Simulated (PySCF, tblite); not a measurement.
# C6H7BrSSi: geometry, infrared bands and NMR shifts

Wanted: the infrared bands and NMR shifts of C6H7BrSSi (`C#CC(C#C)CS[SiH2]Br`), by calculation.

Computed with tblite 0.8.0 and PySCF 2.14.0, with density-fitted response routines of our own, on a single molecule in the gas phase. Atoms count from 0, in the outputs and in this text.

## (1) Starting geometry

16 atoms, charge 0, multiplicity 1; geometry from: force field or distance geometry start.

Bonds of the start (Å): C0–C1 1.20, C1–C2 1.49, C2–C3 1.49, C3–C4 1.23, C2–C5 1.51, C5–S6 1.84, S6–Si7 2.15, Si7–Br8 2.25, C0–H9 1.09, C2–H10 1.09, C4–H11 1.06, C5–H12 1.11, C5–H13 1.10, Si7–H14 1.48, Si7–H15 1.49.

## (2) Relaxing the molecule with GFN2-xTB

The job: settings as JSON, then the geometry in Å.

```
{"job": {"kind": "relax", "xc": "GFN2-xTB", "basis": "xTB"}, "charge": 0, "multiplicity": 1}
C     -2.416700     1.723200     1.786000
C     -1.655300     1.105800     1.097000
C     -0.696800     0.339600     0.251700
C     -1.494800    -0.641500    -0.542000
C     -2.144900    -1.482100    -1.155000
C      0.212600    -0.450100     1.164400
S      1.395700    -1.381900     0.109900
Si     2.709000    -0.009700    -0.894700
Br     4.653200    -0.969400    -1.483600
H     -3.112700     2.280800     2.414000
H     -0.176600     1.007500    -0.435600
H     -2.705200    -2.188300    -1.716000
H      0.838900     0.231400     1.771500
H     -0.415000    -1.132600     1.760600
H      2.028300     0.476300    -2.115900
H      2.972500     1.100000     0.059300
```

Launch:

```bash
$ OMP_NUM_THREADS=1 python probes_run.py task.json out
```

One launch serves the whole session: the jobs run in the order shown.

Output:

```text
step      E/eV     max force
  0    -690.79714    2.829
  1    -690.77356    6.770
  2    -691.00490    0.829
  3    -691.03335    2.024
  4    -691.07955    1.068
  5    -691.10304    0.387
  6    -691.12329    0.438
  7    -691.13163    0.383
  8    -691.13900    0.198
  9    -691.14240    0.120
 10    -691.14467    0.109
 11    -691.14630    0.098
 12    -691.14818    0.128
 13    -691.15016    0.149
 14    -691.15200    0.147
 15    -691.15333    0.086
 16    -691.15431    0.094
 17    -691.15521    0.091
 18    -691.15605    0.109
 19    -691.15672    0.082
 20    -691.15728    0.088
 21    -691.15786    0.102
 22    -691.15857    0.082
 23    -691.15926    0.079
 24    -691.15974    0.044
 25    -691.16005    0.061
 26    -691.16033    0.063
 27    -691.16063    0.045
 28    -691.16089    0.041
 29    -691.16111    0.046
 30    -691.16134    0.059
 31    -691.16159    0.057
 32    -691.16183    0.042
 33    -691.16198    0.038
 34    -691.16209    0.027
 35    -691.16218    0.033
 36    -691.16228    0.031
 37    -691.16237    0.025
 38    -691.16246    0.026
 39    -691.16255    0.027
 40    -691.16264    0.030
 41    -691.16271    0.020
 42    -691.16275    0.014
 43    -691.16278    0.019
 44    -691.16282    0.020
 45    -691.16286    0.018
 46    -691.16291    0.018
 47    -691.16296    0.016
 48    -691.16301    0.023
 49    -691.16305    0.027
 50    -691.16309    0.019
 51    -691.16312    0.015
 52    -691.16316    0.017
 53    -691.16321    0.031
 54    -691.16330    0.041
 55    -691.16340    0.035
 56    -691.16348    0.021
 57    -691.16354    0.022
 58    -691.16361    0.036
 59    -691.16372    0.052
 60    -691.16386    0.049
 61    -691.16397    0.025
 62    -691.16404    0.022
 63    -691.16409    0.024
 64    -691.16418    0.043
 65    -691.16430    0.047
 66    -691.16438    0.027
 67    -691.16441    0.009
```

Relaxation path: (not every step is listed) (the energy doesn't fall at every step)

```csv
step,energy from step 0 (eV),largest force (eV/Å)
0,0.0000,2.8288
1,0.0236,6.7702
2,-0.2078,0.8287
3,-0.2362,2.0237
4,-0.2824,1.0681
5,-0.3059,0.3873
6,-0.3261,0.4379
7,-0.3345,0.3835
8,-0.3419,0.1983
13,-0.3530,0.1494
18,-0.3589,0.1090
23,-0.3621,0.0794
28,-0.3637,0.0409
33,-0.3648,0.0377
38,-0.3653,0.0259
43,-0.3656,0.0189
48,-0.3659,0.0234
53,-0.3661,0.0307
58,-0.3665,0.0360
62,-0.3669,0.0220
63,-0.3669,0.0244
64,-0.3670,0.0426
65,-0.3672,0.0466
66,-0.3672,0.0273
67,-0.3673,0.0094
```

Close pairs (by a distance rule), those that changed most:

```csv
bond,before (Å),after (Å),change (Å)
Si7–Br8,2.247,2.203,-0.044
C0–H9,1.091,1.049,-0.042
C2–C3,1.493,1.455,-0.038
Si7–H15,1.487,1.453,-0.034
C1–C2,1.490,1.457,-0.034
C3–C4,1.227,1.196,-0.031
Si7–H14,1.480,1.453,-0.027
C2–C5,1.511,1.534,+0.023
```

The final coordinates are the input of the step that follows.

## (3) Vibrational analysis with GFN2-xTB

The job: settings as JSON, then the geometry in Å.

```
{"job": {"kind": "ir", "xc": "GFN2-xTB", "basis": "xTB"}, "charge": 0, "multiplicity": 1}
C     -2.357986     1.725463     1.758496
C     -1.621073     1.089056     1.063988
C     -0.716309     0.300478     0.238708
C     -1.474273    -0.640492    -0.572744
C     -2.075880    -1.441185    -1.226035
C      0.269435    -0.439180     1.152309
S      1.460873    -1.478758     0.247594
Si     2.550660     0.006936    -0.827455
Br     4.425148    -0.933869    -1.500140
H     -3.006249     2.290058     2.359475
H     -0.166202     0.983124    -0.426282
H     -2.609208    -2.134844    -1.804569
H      0.822536     0.268845     1.771503
H     -0.270493    -1.131288     1.799148
H      1.856805     0.446116    -2.026595
H      2.904618     1.098483     0.064179
```

Output:

```text
mode    cm-1     km/mol
  1      16.8      0.20
  2      29.4      9.92
  3      53.5      2.56
  4      92.5      0.61
  5      99.6      3.54
  6     121.5      0.76
  7     147.9      0.67
  8     196.2      1.32
  9     273.7      1.31
 10     284.0      0.40
 11     399.0      1.09
 12     439.5     13.03
 13     468.3     34.18
 14     473.7     37.01
 15     492.2     14.87
 16     541.4     59.90
 17     591.4     10.28
 18     651.8     12.99
 19     656.3     16.56
 20     667.1     24.48
 21     674.9     32.50
 22     719.3    650.30
 23     748.4     26.29
 24     768.8    242.52
 25     821.3      1.52
 26     944.8      0.97
 27    1042.6      2.03
 28    1068.0      1.72
 29    1126.9      0.96
 30    1210.1      3.53
 31    1264.7      3.10
 32    1267.4     16.98
 33    1444.7      1.76
 34    2286.5      6.32
 35    2296.4      2.18
 36    2329.5    239.08
 37    2349.8    125.38
 38    2865.8     54.23
 39    2970.7     19.08
 40    3004.6      4.05
 41    3398.0     10.69
 42    3398.6      5.05
```

The strongest bands and the atoms that carry them (share of the mass-weighted mode):

```csv
cm⁻¹,km/mol,atoms
468,34.2,"C3 23 %, H14 20 %, H15 18 %"
474,37.0,"H14 22 %, H15 20 %, C3 20 %, C1 12 %"
541,59.9,"Si7 51 %, S6 40 %"
719,650.3,"H14 54 %, H15 37 %"
769,242.5,"H15 48 %, H14 48 %"
2330,239.1,"H14 52 %, H15 43 %"
2350,125.4,"H15 53 %, H14 45 %"
2866,54.2,H10 93 %
```

## (4) NMR shieldings: PBE0/pcSseg-1

Same as in step 3 but for these lines:

```diff
@@ -1,2 +1,2 @@
-{"job": {"kind": "ir", "xc": "GFN2-xTB", "basis": "xTB"}, "charge": 0, "multiplicity": 1}
+{"job": {"kind": "nmr", "xc": "PBE0", "basis": "pcSseg-1"}, "charge": 0, "multiplicity": 1}
 C     -2.357986     1.725463     1.758496
```

With the program's defaults for keys left out, this is: GIAO PBE0/pcSseg-1 NMR shielding, non-relativistic, gas phase.

Output:

```text
coarse grid: 68448 points
cycle   1  E = -3493.3577337484  dE =  1.868e-02  |g| = 8.232e-01  |ddm| = 4.194e+00
cycle   2  E = -3493.3523964096  dE =  5.337e-03  |g| = 5.971e-01  |ddm| = 1.482e+00
cycle   3  E = -3493.4019235732  dE = -4.953e-02  |g| = 3.198e-01  |ddm| = 1.024e+00
cycle   4  E = -3493.4244863070  dE = -2.256e-02  |g| = 1.178e-01  |ddm| = 3.638e-01
cycle   5  E = -3493.4277805622  dE = -3.294e-03  |g| = 2.114e-02  |ddm| = 1.114e-01
cycle   6  E = -3493.4278795040  dE = -9.894e-05  |g| = 3.637e-03  |ddm| = 3.201e-02
cycle   7  E = -3493.4278823909  dE = -2.887e-06  |g| = 1.076e-03  |ddm| = 6.703e-03
final grid: 141600 points
cycle   8  E = -3493.4278966519  dE =  1.701e-07  |g| = 1.524e-03  |ddm| = 4.399e-03
cycle   9  E = -3493.4278957099  dE =  9.420e-07  |g| = 2.513e-03  |ddm| = 3.844e-03
cycle  10  E = -3493.4278971533  dE = -1.443e-06  |g| = 3.891e-04  |ddm| = 2.171e-03
cycle  11  E = -3493.4278971875  dE = -3.427e-08  |g| = 5.081e-05  |ddm| = 3.451e-04
cycle  12  E = -3493.4278971880  dE = -4.557e-10  |g| = 2.616e-05  |ddm| = 6.311e-05
converged SCF energy = -3493.4278971880

GIAO shielding tensors (ppm)
atom      isotropic    diamagn.    paramagn.     s11        s22        s33       span
  0 C      108.178     256.051    -147.873     38.094     41.375    245.064    206.969
  1 C      101.849     259.675    -157.826     -0.073      6.302    299.318    299.391
  2 C      158.568     234.840     -76.272    144.861    158.733    172.112     27.251
  3 C      103.099     264.301    -161.202      4.952      9.607    294.738    289.786
  4 C      106.715     255.932    -149.216     33.563     37.683    248.899    215.336
  5 C      146.391     248.208    -101.817    123.252    149.896    166.027     42.775
  6 S      636.823    1055.885    -419.062    492.011    570.985    847.474    355.463
  7 Si     348.450     875.384    -526.935    299.776    352.781    392.791     93.016
  8 Br    2748.648    3122.142    -373.494   2608.895   2754.848   2882.201    273.306
  9 H       29.977      33.275      -3.298     24.782     24.881     40.267     15.485
 10 H       28.581      26.774       1.807     24.156     28.858     32.729      8.573
 11 H       29.927      33.455      -3.528     24.433     24.972     40.376     15.943
 12 H       28.691      29.994      -1.304     22.309     29.805     33.958     11.649
 13 H       28.884      29.099      -0.215     23.283     28.227     35.142     11.859
 14 H       25.744      27.512      -1.768     19.711     26.630     30.892     11.181
 15 H       25.995      27.424      -1.430     20.862     26.176     30.947     10.086
```

Wall time 57 s (1 thread of Arm Neoverse V1, shared host); peak memory 0.95 GiB.

Shifts follow as δ = σ(reference) − σ, with reference shieldings (ppm) from runs at the same level and on the same kind of geometry: 1H TMS 31.72, 13C TMS 186.9, 29Si TMS 349.2, 33S CS2 504, 79Br HBr 2622. The references are single molecules in the gas phase. Atoms listed in one row are averaged.

```csv
atoms,environment,σ (ppm),δ (ppm),δ scaled to CDCl3
"C1, C3",alkyne carbon,102.5,84.5,80.5
"C0, C4",terminal alkyne carbon,107.4,79.5,75.7
C5,sp3 CH2 bonded to S,146.4,40.5,33.2
C2,propargylic sp3 CH,158.6,28.4,25.8
"H14, H15","hydrogen on a silicon bonded to Br, S",25.87,5.85,–
H10,hydrogen on a propargylic sp3 CH,28.58,3.14,3.06
"H12, H13",hydrogen on an sp3 CH2 bonded to S,28.79,2.93,2.87
"H9, H11",hydrogen on a terminal alkyne carbon,29.95,1.77,1.77
S6,"sulfur bonded to C, Si",637,-133,–
Si7,"silicon bonded to Br, S, 2 H",348.4,0.7,–
Br8,bromine bonded to Si,2749,-127,–
```

The scaled column applies a straight-line fit of computed shieldings to shifts measured in CDCl3, with any fitted terms for Cl, Br or S neighbours (root-mean-square error 0.16 ppm for H, 1.9 ppm for C).

Charges from the same density, by scheme (e):

```csv
atoms,Mulliken,IAO,Hirshfeld,ESP fit
"C0, C4",-0.37,-0.22,-0.10,-0.35
"C1, C3",0.34,-0.03,-0.04,-0.19
C2,-0.33,-0.13,0.00,0.56
C5,-0.28,-0.32,-0.06,-0.35
S6,-0.20,-0.16,-0.07,-0.18
Si7,0.65,0.64,0.29,0.06
Br8,-0.34,-0.23,-0.10,-0.07
```

Mayer bond orders: C0–C1 2.52, C1–C2 1.02, C2–C3 0.97, C3–C4 2.56, C2–C5 1.00, C5–S6 1.01, S6–Si7 0.97, Si7–Br8 0.96.

## (5) Outcome

| quantity | value |
| --- | --- |
| strongest single infrared mode (GFN2-xTB) | 719 cm⁻¹, 650 km/mol |
| zero-point energy (GFN2-xTB) | 63.9 kcal/mol |
| 13C shifts against TMS (PBE0/pcSseg-1, means over atoms taken as alike) | 84.5, 79.5, 40.5, 28.4 ppm |
| 1H shifts against TMS (PBE0/pcSseg-1, means over atoms taken as alike) | 5.85, 3.14, 2.93, 1.77 ppm |
| 33S shifts against CS2 (PBE0/pcSseg-1) | -133 ppm |
| 29Si shifts against TMS (PBE0/pcSseg-1) | 0.7 ppm |
| 79Br shifts against HBr (PBE0/pcSseg-1) | -127 ppm |

What this shows: Relaxing lowered the energy by 0.367 eV in 67 steps; the close pair that moved most is Si7–Br8, from 2.247 to 2.203 Å. No mode is imaginary among the 42: a minimum at this level. The strongest single mode, at 719 cm⁻¹, moves mainly H14 and H15. GFN2-xTB is a fitted tight-binding method: band positions and strengths are rough. Its intensities can rank the bands wrongly. At PBE0/pcSseg-1: The largest span, 355 ppm, is at S6, where the paramagnetic term is -419 ppm. Spin-orbit coupling is left out, which matters for shieldings and couplings at and beside the heavy atoms.
